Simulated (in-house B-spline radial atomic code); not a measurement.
# Mc⁸²⁺: excited configurations

Wanted: excitation energies of Mc⁸²⁺ as differences of total energies (ΔSCF).

Method: Dirac-Hartree-Fock, average of configuration, Fermi nucleus, basis-set limit. Code: in-house B-spline radial atomic code version 1.

**1. The atom as given**

```
element       : moscovium (Z = 115)
charge        : +82
electrons     : 33
configuration : [Ar] 3d10 4s2 4p3
Hamiltonian   : Dirac-Coulomb
nucleus       : Fermi, rms radius 6.104 fm
```

The outer shells:

[Ar] 3d10 4s2 4p3
```
[Ar] core
3d [↑↓][↑↓][↑↓][↑↓][↑↓]
4s [↑↓]
4p [↑ ][↑ ][↑ ]
```

The boxes draw the filling by Hund's rule, which heavy ions in jj coupling don't follow; these runs average over all states of the configuration.

The configuration is taken from the isoelectronic series, and need not be the lowest at this charge.

Input settings:

```ini
Z = 115
electrons = 33.0
configuration = [Ar] 3d10 4s2 4p3
hamiltonian = dirac
method = hf
spin_polarised = False
nucleus = fermi
rms_radius = 6.103572572549927
mass_number = 290
atomic_mass = 290.196235
speed_of_light = 137.035999084
```

This reference run was done before. Its total energy is -44028.867150 hartree, and its levels are (the highest eight at most):

```tsv
orbital	occupation	energy (eV)	<r> (bohr)
3s1/2	2	-17420.2	0.1002
3p1/2	2	-16927.3	0.09226
3p3/2	4	-13703.2	0.1153
3d3/2	4	-12963.5	0.09803
3d5/2	6	-12425.0	0.1042
4s1/2	2	-8450.48	0.2014
4p1/2	1	-8226.72	0.1953
4p3/2	2	-7093.46	0.2280
```

**2. Configuration [Ar] 3d9 4s2 4p3 5s1**

The settings differ from step 1 so:

```diff
@@ -2,3 +2,3 @@
 electrons = 33.0
-configuration = [Ar] 3d10 4s2 4p3
+configuration = [Ar] 3d9 4s2 4p3 5s1
 hamiltonian = dirac
```

From the run's result record (rounded, not every field):

```text
{
  "status": "converged",
  "scf [iteration, energy, orbital gradient]": [
    [1, -43591.7251131, 18.6],
    [2, -43746.9178263, 1.51],
    [3, -43748.0214761, 0.681],
    [4, -43748.2475509, 0.308],
    [5, -43748.3050097, 0.0284],
    [6, -43748.3055607, 9.96e-05],
    [7, -43748.3055607, 1.81e-06],
    [8, -43748.3055607, 2.11e-08]
  ],
  "energy [hartree]": {"total": -43748.3055607, "kinetic": 67470.8594368, "nuclear": -116513.970287, "coulomb": 5744.77588413, "exact_exchange": -449.970594584},
  "breit [hartree]": {"gaunt": 90.52486, "retardation": -8.575533, "frequency_dependence": -2.780484},
  "qed [hartree]": {"uehling": -38.05073, "wichmann_kroll": 2.432624},
  "recoil [hartree]": 0.04218526,
  "orbitals [hartree, bohr; first row names the columns]": [
    ["name", "occ", "eps", "<r>"],
    ["1s1/2", 2.0, -7839.7795, 0.0093163],
    ["2s1/2", 2.0, -1804.1237, 0.038081],
    ["2p1/2", 2.0, -1766.1514, 0.029273],
    ["2p3/2", 4.0, -1299.121, 0.043099],
    ["3s1/2", 2.0, -644.82027, 0.099914],
    ["3p1/2", 2.0, -626.80755, 0.092027],
    ["3p3/2", 4.0, -507.64501, 0.11493],
    ["3d3/2", 3.6, -481.29323, 0.09763],
    ["3d5/2", 5.4, -461.33043, 0.10375],
    ["4s1/2", 2.0, -312.85597, 0.20052],
    ["4p1/2", 1.0, -304.66829, 0.19436],
    ["4p3/2", 2.0, -262.54727, 0.22692],
    ["5s1/2", 1.0, -183.75669, 0.33876]
  ],
  "sum_r [bohr^k]": {"-1": 1014.348, "1": 3.469023, "2": 0.6080764},
  "energy_minus_base [hartree]": 280.561589
}
```

It took 0.4 s on 1 thread, shared host.

energy_minus_base is the energy less that of the reference run.

**3. [Ne] 3s2 3p5 3d10 4s2 4p3 6g1**

The settings differ from step 2 so:

```diff
@@ -2,3 +2,3 @@
 electrons = 33.0
-configuration = [Ar] 3d9 4s2 4p3 5s1
+configuration = [Ne] 3s2 3p5 3d10 4s2 4p3 6g1
 hamiltonian = dirac
```

Results of the run:

```text
{
  "status": "converged",
  "scf [iteration, energy, orbital gradient]": [
    [1, -43419.9343763, 17.5],
    [2, -43581.8415775, 1.67],
    [3, -43582.9563246, 0.759],
    [4, -43583.185603, 0.345],
    [5, -43583.2442134, 0.033],
    [6, -43583.2447534, 0.000172],
    [7, -43583.2447534, 2.78e-06],
    [8, -43583.2447534, 2.85e-08]
  ],
  "energy [hartree]": {"total": -43583.2447534, "kinetic": 67046.917458, "nuclear": -115889.543143, "coulomb": 5705.50071378, "exact_exchange": -446.119782326},
  "breit [hartree]": {"gaunt": 89.47194, "retardation": -8.441483, "frequency_dependence": -2.715397},
  "qed [hartree]": {"uehling": -37.8618, "wichmann_kroll": 2.419939},
  "recoil [hartree]": 0.04240236,
  "orbitals [hartree, bohr; first row names the columns]": [
    ["name", "occ", "eps", "<r>"],
    ["1s1/2", 2.0, -7843.5042, 0.0093149],
    ["2s1/2", 2.0, -1805.6034, 0.03807],
    ["2p1/2", 2.0, -1767.9898, 0.029278],
    ["2p3/2", 4.0, -1300.4205, 0.043122],
    ["3s1/2", 2.0, -645.23415, 0.099913],
    ["3p1/2", 1.6667, -627.84828, 0.09195],
    ["3p3/2", 3.3333, -508.74168, 0.11479],
    ["3d3/2", 4.0, -481.87396, 0.097632],
    ["3d5/2", 6.0, -461.93384, 0.10374],
    ["4s1/2", 2.0, -313.53186, 0.20049],
    ["4p1/2", 1.0, -305.40894, 0.19436],
    ["4p3/2", 2.0, -263.23382, 0.22681],
    ["6g7/2", 0.44444, -97.447073, 0.51575],
    ["6g9/2", 0.55556, -97.111294, 0.51832]
  ],
  "sum_r [bohr^k]": {"-1": 1008.912, "1": 3.640642, "2": 0.7790134},
  "energy_minus_base [hartree]": 445.622396
}
```

It took 0.59 s on 1 thread, shared host.

**4. [Ne] 3s2 3p5 3d10 4s2 4p3 8p1**

The settings differ from step 3 so:

```diff
@@ -2,3 +2,3 @@
 electrons = 33.0
-configuration = [Ne] 3s2 3p5 3d10 4s2 4p3 6g1
+configuration = [Ne] 3s2 3p5 3d10 4s2 4p3 8p1
 hamiltonian = dirac
```

Results of the run:

```text
{
  "status": "converged",
  "scf [iteration, energy, orbital gradient]": [
    [1, -43383.2270131, 17.4],
    [2, -43545.1185674, 1.65],
    [3, -43546.1989716, 0.749],
    [4, -43546.4219996, 0.341],
    [5, -43546.4792829, 0.0324],
    [6, -43546.4797938, 0.000176],
    [7, -43546.4797938, 2.55e-06],
    [8, -43546.4797938, 3.66e-08]
  ],
  "energy [hartree]": {"total": -43546.4797938, "kinetic": 67017.4244635, "nuclear": -115791.066042, "coulomb": 5673.28873788, "exact_exchange": -446.126953176},
  "breit [hartree]": {"gaunt": 89.52369, "retardation": -8.449267, "frequency_dependence": -2.718696},
  "qed [hartree]": {"uehling": -37.86474, "wichmann_kroll": 2.420173},
  "recoil [hartree]": 0.0422872,
  "orbitals [hartree, bohr; first row names the columns]": [
    ["name", "occ", "eps", "<r>"],
    ["1s1/2", 2.0, -7844.396, 0.0093149],
    ["2s1/2", 2.0, -1806.574, 0.038071],
    ["2p1/2", 2.0, -1768.9446, 0.029279],
    ["2p3/2", 4.0, -1301.4036, 0.043123],
    ["3s1/2", 2.0, -646.27733, 0.099915],
    ["3p1/2", 1.6667, -628.88671, 0.091953],
    ["3p3/2", 3.3333, -509.78909, 0.11479],
    ["3d3/2", 4.0, -482.91218, 0.097635],
    ["3d5/2", 6.0, -462.97557, 0.10374],
    ["4s1/2", 2.0, -314.5319, 0.20043],
    ["4p1/2", 1.0, -306.41345, 0.1943],
    ["4p3/2", 2.0, -264.20181, 0.22671],
    ["8p1/2", 0.33333, -63.286987, 0.97116],
    ["8p3/2", 0.66667, -59.099246, 1.0409]
  ],
  "sum_r [bohr^k]": {"-1": 1008.056, "1": 4.140787, "2": 1.635761},
  "energy_minus_base [hartree]": 482.387356
}
```

Run time: 0.5 s. Hardware: 1 thread, shared host.

Radial density 4πr²n(r) and radial functions P(r) = rR(r):

```tsv
r (bohr)	4πr²n	3p3/2	4p3/2	8p3/2
0.00117	101.3	0.0363	0.0228	0.0076
0.00179	142.0	0.0757	0.0476	0.0159
0.00273	183.3	0.1541	0.0967	0.0322
0.00416	211.3	0.3041	0.1904	0.0634
0.00636	210.2	0.5756	0.3594	0.1193
0.00971	183.6	1.0106	0.6270	0.2071
0.0148	174.5	1.5723	0.9623	0.3143
0.0226	211.6	1.9915	1.1765	0.3728
0.0346	217.3	1.6140	0.8331	0.2320
0.0528	173.5	-0.1580	-0.3829	-0.1886
0.0806	199.3	-2.5344	-1.5695	-0.4723
0.123	132.9	-3.0945	-0.5382	0.1296
0.188	51.40	-1.4321	2.0829	0.4913
0.287	15.78	-0.2047	1.9984	-0.6775
0.439	0.9269	-0.0053	0.3873	0.6679
0.670	0.7199	0.0000	0.0104	-0.7589
1.02	1.172	0.0000	0.0001	0.9427
1.56	0.2016	0.0000	0.0001	0.5016
2.39	8.608e-06	0.0000	0.0000	0.0035
3.64	4.588e-10	0.0000	0.0000	0.0000
```

Clear maxima of the radial density (full grid of the record): 0.0051, 0.028, 0.081, 0.67, 1.3 bohr.

**5. [Ne] 3s2 3p5 3d10 4s2 4p3 6f1**

The settings differ from step 4 so:

```diff
@@ -2,3 +2,3 @@
 electrons = 33.0
-configuration = [Ne] 3s2 3p5 3d10 4s2 4p3 8p1
+configuration = [Ne] 3s2 3p5 3d10 4s2 4p3 6f1
 hamiltonian = dirac
```

Results of the run:

```text
{
  "status": "converged",
  "scf [iteration, energy, orbital gradient]": [
    [1, -43422.5441511, 17.4],
    [2, -43584.3903155, 1.68],
    [3, -43585.5068642, 0.76],
    [4, -43585.7365182, 0.346],
    [5, -43585.7952203, 0.0331],
    [6, -43585.7957618, 0.000176],
    [7, -43585.7957618, 2.75e-06],
    [8, -43585.7957618, 3.09e-08]
  ],
  "energy [hartree]": {"total": -43585.7957618, "kinetic": 67049.9560654, "nuclear": -115894.871848, "coulomb": 5705.47136261, "exact_exchange": -446.351341416},
  "breit [hartree]": {"gaunt": 89.49752, "retardation": -8.448078, "frequency_dependence": -2.715171},
  "qed [hartree]": {"uehling": -37.86127, "wichmann_kroll": 2.419905},
  "recoil [hartree]": 0.04235854,
  "orbitals [hartree, bohr; first row names the columns]": [
    ["name", "occ", "eps", "<r>"],
    ["1s1/2", 2.0, -7843.4534, 0.0093149],
    ["2s1/2", 2.0, -1805.5492, 0.03807],
    ["2p1/2", 2.0, -1767.9357, 0.029278],
    ["2p3/2", 4.0, -1300.3682, 0.043122],
    ["3s1/2", 2.0, -645.24685, 0.099922],
    ["3p1/2", 1.6667, -627.8511, 0.09196],
    ["3p3/2", 3.3333, -508.77741, 0.1148],
    ["3d3/2", 4.0, -481.88544, 0.097647],
    ["3d5/2", 6.0, -461.95291, 0.10376],
    ["4s1/2", 2.0, -313.62702, 0.2005],
    ["4p1/2", 1.0, -305.50075, 0.19438],
    ["4p3/2", 2.0, -263.3317, 0.22683],
    ["6f5/2", 0.42857, -100.22374, 0.54714],
    ["6f7/2", 0.57143, -99.503228, 0.55198]
  ],
  "sum_r [bohr^k]": {"-1": 1008.959, "1": 3.673681, "2": 0.8208005},
  "energy_minus_base [hartree]": 443.071388
}
```

It took 0.56 s on 1 thread, shared host.

**6. Run with [Ne] 3s2 3p5 3d10 4s2 4p3 7s1**

The settings differ from step 5 so:

```diff
@@ -2,3 +2,3 @@
 electrons = 33.0
-configuration = [Ne] 3s2 3p5 3d10 4s2 4p3 6f1
+configuration = [Ne] 3s2 3p5 3d10 4s2 4p3 7s1
 hamiltonian = dirac
```

Results of the run:

```text
{
  "status": "converged",
  "scf [iteration, energy, orbital gradient]": [
    [1, -43408.8701292, 17.4],
    [2, -43570.5796371, 1.67],
    [3, -43571.7060963, 0.759],
    [4, -43571.9374933, 0.345],
    [5, -43571.9965404, 0.0332],
    [6, -43571.9970914, 0.00017],
    [7, -43571.9970915, 2.51e-06],
    [8, -43571.9970915, 2.7e-08]
  ],
  "energy [hartree]": {"total": -43571.9970914, "kinetic": 67061.3104144, "nuclear": -115875.514456, "coulomb": 5688.50582083, "exact_exchange": -446.298870631},
  "breit [hartree]": {"gaunt": 89.54519, "retardation": -8.451873, "frequency_dependence": -2.714229},
  "qed [hartree]": {"uehling": -37.89678, "wichmann_kroll": 2.421929},
  "recoil [hartree]": 0.04236473,
  "orbitals [hartree, bohr; first row names the columns]": [
    ["name", "occ", "eps", "<r>"],
    ["1s1/2", 2.0, -7843.8596, 0.0093149],
    ["2s1/2", 2.0, -1806.0882, 0.038071],
    ["2p1/2", 2.0, -1768.4317, 0.029279],
    ["2p3/2", 4.0, -1300.906, 0.043124],
    ["3s1/2", 2.0, -645.82334, 0.099915],
    ["3p1/2", 1.6667, -628.41295, 0.091957],
    ["3p3/2", 3.3333, -509.32754, 0.11479],
    ["3d3/2", 4.0, -482.44386, 0.09764],
    ["3d5/2", 6.0, -462.51009, 0.10375],
    ["4s1/2", 2.0, -314.12058, 0.20044],
    ["4p1/2", 1.0, -305.98462, 0.19432],
    ["4p3/2", 2.0, -263.78646, 0.22675],
    ["7s1/2", 1.0, -86.012659, 0.72324]
  ],
  "sum_r [bohr^k]": {"-1": 1008.792, "1": 3.846566, "2": 1.061381},
  "energy_minus_base [hartree]": 456.870058
}
```

It took 0.43 s on 1 thread, shared host.

**7. Energies above the reference**

| net move | configuration | energy above the reference (eV) | largest <r> (bohr) |
| --- | --- | --- | --- |
| 3d → 5s | [Ar] 3d9 4s2 4p3 5s1 | 7634.47 | 0.339 |
| 3p → 6f | [Ne] 3s2 3p5 3d10 4s2 4p3 6f1 | 12056.6 | 0.552 |
| 3p → 6g | [Ne] 3s2 3p5 3d10 4s2 4p3 6g1 | 12126.0 | 0.518 |
| 3p → 7s | [Ne] 3s2 3p5 3d10 4s2 4p3 7s1 | 12432.1 | 0.723 |
| 3p → 8p | [Ne] 3s2 3p5 3d10 4s2 4p3 8p1 | 13126.4 | 1.04 |

Quantum defects of the promoted electron, δ = n − ζ/√(−2ε) with ζ = 83 and ε its orbital energy in hartree:

| promotion | δ |
| --- | --- |
| 3d → 5s | 0.670 |
| 3p → 6f | 0.125 |
| 3p → 6g | 0.049 |
| 3p → 7s | 0.672 |
| 3p → 8p | 0.454 |

The lowest of them is 3d → 5s at 7634.47 eV and the highest 3p → 8p at 13126.4 eV. 5 of them lie more than 2 % above the ionisation threshold that Koopmans' theorem gives (7093.46 eV), where such states can decay by emitting an electron. Of those tabulated, the defect is largest for 7s (0.67) and least for 6g (0.05); at this charge much of the defect is relativistic. Two partly filled shells share a symmetry and can mix in the average, which may lower the energy, for: 3p → 6f; 3p → 6g; 3p → 7s; 3p → 8p. These are averages over configurations, without correlation, not spectroscopic levels.
